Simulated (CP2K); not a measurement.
# C2H9NSi2 (SMILES C[SiH]1C[SiH2]N1): MNDO

Aim: the vertical electron affinity of C2H9NSi2 at MNDO, from 2 runs. 

Program for the calculation: CP2K 2026.2.

6 further runs of the same task are left out: 2 that didn't finish, 4 set aside as unsound or not needed.

**1. The system as given**

C2H9NSi2: 14 atoms, total charge 0, spin state singlet. As SMILES, `C[SiH]1C[SiH2]N1`. The shape comes from a force field and isn't a relaxed structure.

Bond lengths: C1–Si2 1.767 Å, Si2–C3 1.865 Å, C3–Si4 1.895 Å, Si2–N5 1.717 Å, Si4–N5 1.785 Å, C1–H6 1.086 Å, C1–H7 1.103 Å, C1–H8 1.153 Å, Si2–H9 1.522 Å, C3–H10 1.132 Å, C3–H11 1.064 Å, Si4–H12 1.439 Å, Si4–H13 1.452 Å, N5–H14 0.981 Å. Some angles: C1–Si2–C3 110.8°, C1–Si2–N5 112.6°, C3–Si2–N5 87.5°, Si2–C3–Si4 84.8°, C3–Si4–N5 84.6°, Si2–N5–Si4 92.8°, C1–Si2–H9 116.9°, C3–Si2–H9 113.9°, N5–Si2–H9 111.5°, Si2–C1–H6 117.0°.

**2. Energy and forces at MNDO**

Input file job.inp:

```
&FORCE_EVAL
  METHOD Quickstep
  &DFT
    ! Quickstep
    &QS
      METHOD MNDO
      EPS_DEFAULT 1.0E-10
      &SE
        &COULOMB
          CUTOFF [angstrom] 50
          RC_RANGE [angstrom] 0
        &END COULOMB
        &EXCHANGE
          CUTOFF [angstrom] 50
          RC_RANGE [angstrom] 0
        &END EXCHANGE
      &END SE
    &END QS
    ! isolated system
    &POISSON
      PERIODIC NONE
      POISSON_SOLVER ANALYTIC
    &END POISSON
    ! SCF settings
    &SCF
      SCF_GUESS ATOMIC
      EPS_SCF 1.0E-07
      MAX_SCF 50
      &OT
        MINIMIZER DIIS
        PRECONDITIONER FULL_SINGLE_INVERSE
      &END OT
      &OUTER_SCF
        EPS_SCF 1.0E-07
        MAX_SCF 8
      &END OUTER_SCF
    &END SCF
    &PRINT
      &MOMENTS
        PERIODIC F
        REFERENCE COM
        MAX_MOMENT 1
      &END MOMENTS
      &MO_CUBES
        NLUMO 3
        NHOMO -1
        WRITE_CUBE F
      &END MO_CUBES
      &HIRSHFELD OFF
      &END HIRSHFELD
    &END PRINT
  &END DFT
  ! structure
  &SUBSYS
    &CELL
      ABC 14.7 14.4 13.7
      PERIODIC NONE
    &END CELL
    &COORD
      SCALED T
      C    0.41312585   0.57402431   0.44147810
      Si   0.48143197   0.51526042   0.52782117
      C    0.60465646   0.53143403   0.50014234
      Si   0.61431633   0.40300347   0.52835401
      N    0.49580612   0.39994792   0.50004745
      H    0.43084014   0.56541319   0.36505474
      H    0.34037075   0.55611458   0.44714234
      H    0.41496939   0.65348264   0.45187956
      H    0.45750000   0.52874653   0.63494526
      H    0.64439796   0.57537847   0.55382117
      H    0.62226190   0.54899653   0.42713504
      H    0.65962925   0.34651736   0.45666058
      H    0.62052721   0.38017708   0.63133942
      H    0.48752721   0.39133681   0.42955109
    &END COORD
  &END SUBSYS
  ! extra output
  &PRINT
    &FORCES ON
    &END FORCES
  &END PRINT
&END FORCE_EVAL
&GLOBAL
  PROJECT_NAME job
  RUN_TYPE ENERGY_FORCE
  PRINT_LEVEL MEDIUM
&END GLOBAL
```

The run is started by

```bash
$ OMP_NUM_THREADS=1 cp2k.psmp job.inp > job.out
```

Log, shortened:

```text
CP2K| version string:                                       CP2K version 2026.2
[...]
 GLOBAL| Method name                                                        CP2K
[...]
 GLOBAL| Run type                                                   ENERGY_FORCE
[...]
                             - Atoms:                                         14
[...]
                             - Spherical basis functions:                     29
[...]
 Number of electrons:                                                         30
[...]
     1 OT DIIS     0.80E-01    0.0     0.25661106       -21.9493625704 -2.19E+01
[...]
    15 OT DIIS     0.80E-01    0.0     0.00000007       -28.1876072876 -1.14E-12
  *** SCF run converged in    15 steps ***
  Core-core repulsion energy [eV]:                           2159.81946307296812
  Core Hamiltonian energy [eV]:                             -1165.53403203203857
  Two-electron integral energy [eV]:                        -3522.61846588292292
  Electronic energy [eV]:                                   -2926.84326497350003
  Total energy [eV]:                                         -767.02380190053168
  Atomic reference energy [eV]:                               765.85854395636147
  Heat of formation [kcal/mol]:                               -26.87148868706248
[...]
 SE_DIPOLE| Moment [Debye]         -1.18813985      -0.71350278       0.25125224
 SE_DIPOLE| Derivative [a.u.]       0.00000000       0.00000000       0.00000000
 *** WARNING in qs_scf_post_se.F:140 :: Printing of MO cube files not ***
 *** implemented for Semi-Empirical method.                           ***
 ENERGY| Total FORCE_EVAL ( QS ) energy [hartree]            -28.187607287592499
 FORCES| Atomic forces [hartree/bohr]
 FORCES|   Atom     x               y               z               |f|
 FORCES|      1 -1.92284530E-02  4.48440764E-02  9.92870944E-03   4.97926086E-02
 FORCES|      2  8.80880184E-03  3.06063588E-02  3.34004209E-02   4.61511897E-02
 FORCES|      3  1.05927683E-03 -2.73449883E-02  6.75504462E-02   7.28830106E-02
 FORCES|      4 -1.23810832E-02 -2.83476966E-03 -9.87981776E-03   1.60915487E-02
 FORCES|      5  2.25310683E-02 -6.47440926E-03  8.56312119E-03   2.49578457E-02
 FORCES|      6  7.11781165E-03 -6.49817737E-03 -1.37396571E-02   1.67829595E-02
 FORCES|      7 -4.15752868E-03 -3.03702014E-03  1.76630800E-03   5.44319575E-03
 FORCES|      8  1.29548636E-03 -2.66199197E-02  6.44575391E-04   2.66592177E-02
 FORCES|      9  8.23273640E-03 -3.89154089E-03 -4.34425287E-02   4.43866572E-02
 FORCES|     10 -1.26389893E-02 -8.98669649E-03 -1.91794171E-02   2.46648496E-02
 FORCES|     11  6.30907630E-03  1.00153078E-02 -2.05439059E-02   2.37099748E-02
 FORCES|     12 -3.03535216E-03  1.29565191E-02  2.09327819E-02   2.48045582E-02
 FORCES|     13  7.00494561E-03  4.99199509E-03 -2.64521106E-02   2.78155250E-02
[...]
```

Run time: 1.1 s. Hardware: 1 thread of Arm Neoverse N1, shared host; peak memory 0.14 GiB.

**3. The doublet anion at the same level**

Input file calc.inp:

```
&GLOBAL
  PROJECT calc
  RUN_TYPE ENERGY_FORCE
  PRINT_LEVEL MEDIUM
&END
&FORCE_EVAL
  METHOD QUICKSTEP
  &DFT
    CHARGE -1
    MULTIPLICITY 2
    SPIN_POLARIZED T
    ! Quickstep
    &QS
      METHOD MNDO
      EPS_DEFAULT 1.0E-10
      &SE
        &COULOMB
          CUTOFF [angstrom] 50
          RC_RANGE [angstrom] 0
        &END
        &EXCHANGE
          CUTOFF [angstrom] 50
          RC_RANGE [angstrom] 0
        &END
      &END
    &END
    ! no periodic images
    &POISSON
      PERIODIC NONE
      POISSON_SOLVER ANALYTIC
    &END
    ! self-consistent field
    &SCF
      SCF_GUESS ATOMIC
      EPS_SCF 1.0E-07
      MAX_SCF 30
      &OT
        MINIMIZER DIIS
        PRECONDITIONER FULL_ALL
      &END
      &OUTER_SCF
        EPS_SCF 1.0E-07
        MAX_SCF 10
      &END
    &END
    &PRINT
      &MOMENTS
        PERIODIC F
        REFERENCE COM
        MAX_MOMENT 1
      &END
      &MO_CUBES
        NLUMO 5
        NHOMO -1
        WRITE_CUBE F
      &END
      &HIRSHFELD OFF
      &END
    &END
  &END
  ! structure
  &SUBSYS
    &CELL
      ABC 14.7 14.4 13.7
      PERIODIC NONE
    &END
    &COORD
      SCALED T
      C    0.41312585   0.57402431   0.44147810
      Si   0.48143197   0.51526042   0.52782117
      C    0.60465646   0.53143403   0.50014234
      Si   0.61431633   0.40300347   0.52835401
      N    0.49580612   0.39994792   0.50004745
      H    0.43084014   0.56541319   0.36505474
      H    0.34037075   0.55611458   0.44714234
      H    0.41496939   0.65348264   0.45187956
      H    0.45750000   0.52874653   0.63494526
      H    0.64439796   0.57537847   0.55382117
      H    0.62226190   0.54899653   0.42713504
      H    0.65962925   0.34651736   0.45666058
      H    0.62052721   0.38017708   0.63133942
      H    0.48752721   0.39133681   0.42955109
    &END
  &END
  &PRINT
    &FORCES ON
    &END
  &END
&END
```

The run is started by

```bash
$ OMP_NUM_THREADS=1 cp2k.psmp calc.inp > calc.out
```

Log, shortened:

```text
CP2K| version string:                                       CP2K version 2026.2
[...]
 GLOBAL| Method name                                                        CP2K
[...]
 GLOBAL| Run type                                                   ENERGY_FORCE
[...]
                             - Atoms:                                         14
[...]
                             - Spherical basis functions:                     29
[...]
 Number of electrons:                                                         16
[...]
     1 OT DIIS     0.15E+00    0.0     0.17944389       -22.0345137634 -2.20E+01
[...]
    17 OT DIIS     0.15E+00    0.0     0.00000008       -28.1359704142 -5.85E-11
  *** SCF run converged in    17 steps ***
  Core-core repulsion energy [eV]:                           2159.81946307296812
  Core Hamiltonian energy [eV]:                             -1177.51820972450605
  Two-electron integral energy [eV]:                        -3495.83988893198375
  Electronic energy [eV]:                                   -2925.43815419049770
  Total energy [eV]:                                         -765.61869111752958
  Atomic reference energy [eV]:                               765.85854395636147
  Heat of formation [kcal/mol]:                                 5.53113830073015
[...]
 SE_DIPOLE| Moment [Debye]         -0.04264244       0.06382403       1.02878709
 SE_DIPOLE| Derivative [a.u.]       0.00000000       0.00000000       0.00000000
 *** WARNING in qs_scf_post_se.F:140 :: Printing of MO cube files not ***
 *** implemented for Semi-Empirical method.                           ***
 ENERGY| Total FORCE_EVAL ( QS ) energy [hartree]            -28.135970414204849
[...]
```

Wall time 2 s (1 thread of Arm Neoverse N1, shared host); peak memory 0.14 GiB.

**4. What came out**

Level: MNDO.

| quantity | value |
| --- | --- |
| singlet C2H9NSi2: total energy | -28.18761 Eh |
| singlet C2H9NSi2: dipole moment | 1.41 D |
| singlet C2H9NSi2: heat of formation at this unrelaxed shape | -26.9 kcal/mol |
| singlet C2H9NSi2: largest force on an atom | 3.748 eV/Å |
| doublet anion: total energy | -28.13597 Eh |
| doublet anion: heat of formation at this unrelaxed shape | 5.5 kcal/mol |
| doublet anion: largest force on an atom | 3.397 eV/Å |
| vertical electron affinity (to the doublet anion) | -1.405 eV |

What this shows: The anion lies 1.41 eV (136 kJ/mol) above the neutral: the electron isn't bound at this level. The largest force (singlet C2H9NSi2) is 3.75 eV/Å: the shape isn't a stationary point for this species at this level.
